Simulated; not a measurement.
# BaCuGe: the crystal squeezed far

One table from this session's results is given with a row withheld; the runs are named, their logs left out.

Program: an electronic-structure code. Level of theory: DFT PBE, with the methods named in each step. These are calculated values, not measurements.

1 further run of the same task is left out (it didn't finish). Runs told in other sessions of the task aren't counted.

## Starting point

Symmetry: P-6m2, No. 187, hexagonal system. The conventional cell has a = 4.262 Å, b = 4.262 Å, c = 4.980 Å, α = 90.00°, β = 90.00°, γ = 120.00°. Ba (site symmetry -6m2) has 6 Cu at 3.50 Å and 6 Ge at 3.50 Å in its first shell of neighbours. Cu (site symmetry -6m2) has 3 Ge at 2.46 Å in its first shell of neighbours. Around Ge (site symmetry -6m2) lie 3 Cu at 2.46 Å.

Coordinates:

```
Ba Cu Ge
1.0
     4.26204    0.00000    0.00000
    -2.13102    3.69103    0.00000
     0.00000    0.00000    4.98010
Ba Cu Ge
1 1 1
Direct
  0.00000 0.00000 0.00000
  0.33333 0.66667 0.50000
  0.66667 0.33333 0.50000
```

Whether this phase is the stable one at these pressures isn't tested.

Atoms are numbered in the order of the input: Ba1, Cu2, Ge3.

The first run:

File input.yaml:

```yaml
crystal:
  lattice:
    - [4.2620360715, 0.0, 0.0]
    - [-2.1310180358, 3.6910315098, 0.0]
    - [0.0, 0.0, 4.9801004896]
  atoms:
    - { symbol: Ba, position: [0.0, 0.0, 0.0] }
    - { symbol: Cu, position: [0.3333333333, 0.6666666667, 0.5] }
    - { symbol: Ge, position: [0.6666666667, 0.3333333333, 0.5] }
kpoints:
  mp_grid: { grid: [10, 10, 7] }
  band_path:
    path:
      - [0.0, 0.0, 0.0]
      - [0.5, 0.0, 0.0]
      - [0.3333333333, 0.3333333333, 0.0]
      - [0.0, 0.0, 0.0]
      - [0.0, 0.0, 0.5]
      - [0.5, 0.0, 0.5]
      - [0.3333333333, 0.3333333333, 0.5]
      - [0.0, 0.0, 0.5]
      - [0.5, 0.0, 0.5]
    npoints: 14
scf:
  occupations: { method: fermi_dirac, width: 0.05 }
hamiltonian:
  xc: pbe
  pseudopotentials: { kind: all_electron, lapw: { basis_error: 0.001 } }
output:
  forces: true
  stress: true
  eigenvalues: true
  populations: true
```

The run is started by

```
$ dft run input.yaml --threads 1 --pin off --max-ram 3072MiB --backend cpu --events-out ev --progress --plain --runs-dir out
```

Among the steps run: The reference volume, LAPW; Volume scaled by 1, norm-conserving; Volume scaled by 0.8, LAPW; Volume scaled by 0.7, LAPW; Volume scaled by 0.55, LAPW; Volume scaled by 0.55, norm-conserving.

One table of the session follows, with a row left open; its other results are not shown here.

```
         method  volume over the first  volume (Å³/atom)  pressure (GPa)
           LAPW                      1            26.115            0.61
           LAPW                    0.8            20.892           17.53
           LAPW                    0.7            18.280           35.78
           LAPW                   0.55            14.363           72.17
            PAW                      1                 ?               ?
            PAW                    0.8            20.892           17.51
            PAW                    0.7            18.280           35.77
            PAW                   0.55            14.363           72.19
norm-conserving                      1            26.115            0.61
norm-conserving                   0.55            14.363           72.14
```

**Question.** Estimate the row for PAW, 1.

**Answer.** volume (Å³/atom): 26.115; pressure (GPa): 0.60.

Cost: 14 timed runs behind this (inputs of 3 atoms) took 13 s to 2.6 min of wall time each (median 48 s), on one thread of Arm Neoverse V2. The hosts were shared, so the times are rough. The program was a development build.
